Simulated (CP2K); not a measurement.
# SnHCl3 (SMILES [Cl][SnH]([Cl])[Cl]) at GFN2-xTB

What is the energy change on altering one bond length of SnHCl3 at GFN2-xTB? Input form: an ASE script.

Program for the calculation: CP2K 2026.2.

3 further runs of the same task are left out: 2 that didn't finish, 1 set aside as unsound or not needed.

## Step 1: The molecule

The species is SnHCl3 (5 atoms), meant as a singlet with charge 0. As SMILES, `[Cl][SnH]([Cl])[Cl]`. Geometry: a GFN2-xTB relaxation, a rough one for these elements and not checked as a minimum.

Bond lengths: Cl1–Sn2 2.302 Å, Sn2–Cl3 2.303 Å, Sn2–Cl4 2.303 Å, Sn2–H5 1.742 Å. Angles: Cl1–Sn2–Cl3 106.6°, Cl1–Sn2–Cl4 106.6°, Cl3–Sn2–Cl4 106.6°, Cl1–Sn2–H5 112.2°, Cl3–Sn2–H5 112.2°, Cl4–Sn2–H5 112.2°.

## Step 2: Energy and gradient at GFN2-xTB

molecule.xyz reads:

```xyz
5

Cl     0.321820    -0.941080     2.010540
Sn     0.149460    -0.009450    -0.087870
Cl    -0.551250     2.164240     0.211150
Cl    -1.565770    -1.111570    -1.159050
H      1.645740    -0.102140    -0.974770
```

run.py reads:

```python
import numpy as np
from ase.io import read
from ase.calculators.cp2k import CP2K

atoms = read("molecule.xyz")
atoms.set_cell([19.2, 19.3, 19.2])
atoms.center()
cp2k_input = """
&FORCE_EVAL
   METHOD QUICKSTEP
   &DFT
      &QS
         METHOD XTB
         EPS_DEFAULT 1.0E-10
         &XTB
            GFN_TYPE TBLITE
            &TBLITE
               METHOD GFN2
            &END TBLITE
            CHECK_ATOMIC_CHARGES F
         &END XTB
      &END QS
      &POISSON
         PERIODIC NONE
         POISSON_SOLVER ANALYTIC
      &END POISSON
      &SCF
         SCF_GUESS ATOMIC
         EPS_SCF 1.0E-07
         MAX_SCF 150
         ADDED_MOS 2
         &DIAGONALIZATION
            ALGORITHM STANDARD
         &END DIAGONALIZATION
         &MIXING
            METHOD DIRECT_P_MIXING
            ALPHA 0.4
         &END MIXING
      &END SCF
      &PRINT
         &MOMENTS
            PERIODIC F
            REFERENCE COM
            MAX_MOMENT 1
         &END MOMENTS
         &MO ON
            ENERGIES T
            OCCUPATION_NUMBERS T
            NDIGITS 6
            &EACH
               QS_SCF 0
            &END EACH
            ADD_LAST NUMERIC
         &END MO
         &HIRSHFELD OFF
         &END HIRSHFELD
      &END PRINT
   &END DFT
   &SUBSYS
   &END SUBSYS
&END FORCE_EVAL
"""
calc = CP2K(command="cp2k.psmp -s", label="job", inp=cp2k_input, basis_set=None, basis_set_file=None, potential_file=None, pseudo_potential=None, xc=None, cutoff=None, max_scf=None, charge=None, uks=False,
            force_eval_method=None, print_level="LOW", poisson_solver=None, stress_tensor=False)
atoms.calc = calc
print("E / eV:", round(atoms.get_potential_energy(), 6))
forces = atoms.get_forces()
print(np.array2string(forces, precision=5, suppress_small=True))
print("largest force / (eV/A): %.4f" % np.linalg.norm(forces, axis=1).max())
```

Run with:

```
$ OMP_NUM_THREADS=1 python run.py
```

Output:

```text
E / eV: -445.487669
[[ 0.00003 -0.00075  0.00257]
 [-0.00558  0.00561 -0.00523]
 [ 0.00218 -0.00613  0.00004]
 [ 0.00276  0.00139  0.00222]
 [ 0.00061 -0.00012  0.00041]]
largest force / (eV/A): 0.0095
```

job.out:

```text
CP2K| version string:                                       CP2K version 2026.2
 CP2K| Input file name                                                   job.inp

 GLOBAL| Basis set file name                                           BASIS_SET
 GLOBAL| Potential file name                                           POTENTIAL
 GLOBAL| Coordinate file name                                      __STD_INPUT__
 GLOBAL| Method name                                                        CP2K
 GLOBAL| Project name                                                        job
 GLOBAL| Run type                                                   ENERGY_FORCE
 GLOBAL| FFT library                                                       FFTW3
 GLOBAL| Diagonalization library                                       ScaLAPACK
 GLOBAL| Global print level                                                  LOW
 GLOBAL| Total number of message passing processes                             1
 GLOBAL| Number of threads for this process                                    1
 GLOBAL| CPU model name                          AMD EPYC 7R43 64-Core Processor

 GENERATE|  Preliminary Number of Bonds generated:                             0
 GENERATE|  Achieved consistency in connectivity generation.

 *** WARNING in qs_kind_types.F:2330 :: Information provided in the input ***
 *** file regarding BASIS for KIND <Cl> will be ignored!                  ***

 *** WARNING in qs_kind_types.F:2330 :: Information provided in the input ***
 *** file regarding BASIS for KIND <Sn> will be ignored!                  ***

 *** WARNING in qs_kind_types.F:2330 :: Information provided in the input ***
 *** file regarding BASIS for KIND <H> will be ignored!                   ***

[... 85 lines left out ...]
  *** SCF run converged in    25 steps ***
[... 2 lines left out ...]
  Repulsive potential energy:                                   0.00698808108874
[... 1 line left out ...]
  Self-consistent dispersion energy:                           -0.00499505851191
[... 2 lines left out ...]
  Electronic entropic energy:                                  -0.00000000000000
[... 2 lines left out ...]
  Total energy:                                               -16.37137130040382
[... 2 lines left out ...]
 TB_DIPOLE| Dipole type                                             non-periodic
[... 1 line left out ...]
 TB_DIPOLE| Moment [a.u.]           0.76323293      -0.04866908      -0.44929164
[... 1 line left out ...]
 TB_DIPOLE| Derivative [a.u.]       0.00000000       0.00000000       0.00000000
[... 13 lines left out ...]
 ENERGY| Total FORCE_EVAL ( QS ) energy [hartree]            -16.371371300403815

 -------------------------------------------------------------------------------
 -                                                                             -
 -                                T I M I N G                                  -
 -                                                                             -
 -------------------------------------------------------------------------------
 SUBROUTINE                       CALLS  ASD         SELF TIME        TOTAL TIME
                                MAXIMUM       AVERAGE  MAXIMUM  AVERAGE  MAXIMUM
 CP2K                                 1  1.0    0.038    0.038    0.112    0.112
 qs_forces                            1  2.0    0.000    0.000    0.059    0.059
 qs_energies                          1  3.0    0.000    0.000    0.056    0.056
 scf_env_do_scf                       1  4.0    0.000    0.000    0.050    0.050
 scf_env_do_scf_inner_loop           25  5.0    0.003    0.003    0.050    0.050
 qs_scf_new_mos                      25  6.0    0.000    0.000    0.040    0.040
 cp_dbcsr_plus_fm_fm_t               27  7.9    0.000    0.000    0.020    0.020
 calculate_dm_sparse                 26  7.0    0.000    0.000    0.020    0.020
 dbcsr_multiply_generic              27  8.9    0.001    0.001    0.015    0.015
 eigensolver                         26  7.0    0.001    0.001    0.009    0.009
 make_m2s                            54  9.9    0.000    0.000    0.009    0.009
 read_input                           1  2.0    0.005    0.005    0.008    0.008
 copy_dbcsr_to_fm                    51  7.4    0.000    0.000    0.008    0.008
 dbcsr_complete_redistribute        105  9.2    0.003    0.003    0.007    0.007
 qs_diis_b_step                      24  7.0    0.000    0.000    0.007    0.007
 -------------------------------------------------------------------------------

 -------------------------------------------------------------------------------
```

Wall time 1.7 s (1 thread of AMD EPYC 7R43 (Zen 3), shared host); peak memory 0.18 GiB.

## Step 3: The distorted shape, same level

molecule.xyz reads:

```xyz
5

Cl     0.922122    -0.555356     2.385435
Sn     0.749762     0.376274     0.287025
Cl     0.049052     2.549964     0.586045
Cl    -1.565770    -1.111570    -1.159050
H      2.246042     0.283584    -0.599875
```

job.py reads:

```python
import numpy as np
from ase.io import read
from ase.calculators.cp2k import CP2K

atoms = read("molecule.xyz")
atoms.set_cell([19.8, 19.7, 19.5])
atoms.center()
template = """
&FORCE_EVAL
  METHOD QUICKSTEP
  &DFT
    CHARGE 0
    MULTIPLICITY 1
    &QS
      METHOD XTB
      EPS_DEFAULT 1.0E-10
      &XTB
        GFN_TYPE TBLITE
        &TBLITE
          METHOD GFN2
        &END TBLITE
        CHECK_ATOMIC_CHARGES F
      &END XTB
    &END QS
    &POISSON
      PERIODIC NONE
      POISSON_SOLVER ANALYTIC
    &END POISSON
    &SCF
      SCF_GUESS ATOMIC
      EPS_SCF 1.0E-07
      MAX_SCF 150
      ADDED_MOS 2
      &DIAGONALIZATION
        ALGORITHM STANDARD
      &END DIAGONALIZATION
      &MIXING
        METHOD DIRECT_P_MIXING
        ALPHA 0.4
      &END MIXING
    &END SCF
    &PRINT
      &MOMENTS
        PERIODIC F
        REFERENCE COM
        MAX_MOMENT 1
      &END MOMENTS
      &MO ON
        ENERGIES T
        OCCUPATION_NUMBERS T
        NDIGITS 6
        &EACH
          QS_SCF 0
        &END EACH
        ADD_LAST NUMERIC
      &END MO
      &HIRSHFELD OFF
      &END HIRSHFELD
    &END PRINT
  &END DFT
  &SUBSYS
  &END SUBSYS
&END FORCE_EVAL
"""
calculator = CP2K(command="cp2k.psmp -s", label="gas", inp=template, basis_set=None, basis_set_file=None, potential_file=None, pseudo_potential=None, xc=None, cutoff=None, max_scf=None, charge=None, uks=False,
            force_eval_method=None, print_level="LOW", poisson_solver=None, stress_tensor=False)
atoms.calc = calculator
e = atoms.get_potential_energy()
f = atoms.get_forces()
print(f"energy = {e:.6f} eV")
print("forces (eV/angstrom):")
for s, v in zip(atoms.get_chemical_symbols(), f):
    print(f"{s:2s} {v[0]:10.5f} {v[1]:10.5f} {v[2]:10.5f}")
```

Run with:

```
$ OMP_NUM_THREADS=1 python job.py
```

Output:

```text
energy = -444.238426 eV
forces (eV/angstrom):
Cl    0.00597   -0.06018    0.14347
Sn   -1.70082   -0.86383   -0.68372
Cl   -0.04878    0.13577    0.02378
Cl    1.31001    0.83289    0.80325
H     0.43361   -0.04464   -0.28678
```

gas.out:

```text
CP2K| version string:                                       CP2K version 2026.2
 CP2K| Input file name                                                   gas.inp

 GLOBAL| Basis set file name                                           BASIS_SET
 GLOBAL| Potential file name                                           POTENTIAL
 GLOBAL| Coordinate file name                                      __STD_INPUT__
 GLOBAL| Method name                                                        CP2K
 GLOBAL| Project name                                                        gas
 GLOBAL| Run type                                                   ENERGY_FORCE
 GLOBAL| FFT library                                                       FFTW3
 GLOBAL| Diagonalization library                                       ScaLAPACK
 GLOBAL| Global print level                                                  LOW
 GLOBAL| Total number of message passing processes                             1
 GLOBAL| Number of threads for this process                                    1
 GLOBAL| CPU model name                          AMD EPYC 7R43 64-Core Processor

 GENERATE|  Preliminary Number of Bonds generated:                             0
 GENERATE|  Achieved consistency in connectivity generation.

 *** WARNING in qs_kind_types.F:2330 :: Information provided in the input ***
 *** file regarding BASIS for KIND <Cl> will be ignored!                  ***

 *** WARNING in qs_kind_types.F:2330 :: Information provided in the input ***
 *** file regarding BASIS for KIND <Sn> will be ignored!                  ***

 *** WARNING in qs_kind_types.F:2330 :: Information provided in the input ***
 *** file regarding BASIS for KIND <H> will be ignored!                   ***

[... 101 lines left out ...]
  *** SCF run converged in    41 steps ***
[... 2 lines left out ...]
  Repulsive potential energy:                                   0.00534151951223
[... 1 line left out ...]
  Self-consistent dispersion energy:                           -0.00457809673486
[... 2 lines left out ...]
  Electronic entropic energy:                                  -0.00000000266052
[... 2 lines left out ...]
  Total energy:                                               -16.32546246007458
[... 2 lines left out ...]
 TB_DIPOLE| Dipole type                                             non-periodic
[... 1 line left out ...]
 TB_DIPOLE| Moment [a.u.]           1.57271147       0.58163546       0.24547779
[... 1 line left out ...]
 TB_DIPOLE| Derivative [a.u.]       0.00000000       0.00000000       0.00000000
[... 12 lines left out ...]
 ENERGY| Total FORCE_EVAL ( QS ) energy [hartree]            -16.325462460074576

 -------------------------------------------------------------------------------
 -                                                                             -
 -                                T I M I N G                                  -
 -                                                                             -
 -------------------------------------------------------------------------------
 SUBROUTINE                       CALLS  ASD         SELF TIME        TOTAL TIME
                                MAXIMUM       AVERAGE  MAXIMUM  AVERAGE  MAXIMUM
 CP2K                                 1  1.0    0.043    0.043    0.151    0.151
 qs_forces                            1  2.0    0.000    0.000    0.093    0.093
 qs_energies                          1  3.0    0.000    0.000    0.089    0.089
 scf_env_do_scf                       1  4.0    0.000    0.000    0.083    0.083
 scf_env_do_scf_inner_loop           41  5.0    0.005    0.005    0.083    0.083
 qs_scf_new_mos                      41  6.0    0.000    0.000    0.067    0.067
 cp_dbcsr_plus_fm_fm_t               43  8.0    0.000    0.000    0.033    0.033
 calculate_dm_sparse                 42  7.0    0.000    0.000    0.032    0.032
 dbcsr_multiply_generic              43  9.0    0.001    0.001    0.024    0.024
 eigensolver                         42  7.0    0.002    0.002    0.015    0.015
 make_m2s                            86 10.0    0.001    0.001    0.014    0.014
 copy_dbcsr_to_fm                    83  7.5    0.001    0.001    0.013    0.013
 dbcsr_complete_redistribute        169  9.2    0.005    0.005    0.012    0.012
 qs_diis_b_step                      40  7.0    0.000    0.000    0.012    0.012
 cp_fm_syevd                         42  8.0    0.000    0.000    0.011    0.011
 -------------------------------------------------------------------------------

 -------------------------------------------------------------------------------
```

It took 1.8 s on 1 thread of AMD EPYC 7R43 (Zen 3), shared host; peak memory 0.18 GiB.

## Step 4: What came out

At GFN2-xTB:

```
                                                           quantity         value
                                          first shape: total energy  -16.37137 Eh
             first shape: dipole moment (from atomic charges alone)        2.25 D
                                           first shape: HOMO energy     -12.20 eV
                                           first shape: LUMO energy      -8.84 eV
                                         first shape: HOMO–LUMO gap       3.36 eV
                                      distorted shape: total energy  -16.32546 Eh
         distorted shape: dipole moment (from atomic charges alone)        4.31 D
                                       distorted shape: HOMO energy     -11.29 eV
                                       distorted shape: LUMO energy     -10.39 eV
                                     distorted shape: HOMO–LUMO gap       0.90 eV
energy change with the Sn2–Cl4 bond stretched from 2.303 to 3.109 Å      1.249 eV
```

In words: With the Sn2–Cl4 bond stretched from 2.303 to 3.109 Å the energy rises by 1.25 eV (121 kJ/mol). The dipole (first shape) comes from point charges on the atoms alone, without atomic dipoles, so it is partial. The dipole (distorted shape) comes from point charges on the atoms alone, without atomic dipoles, so it is partial.
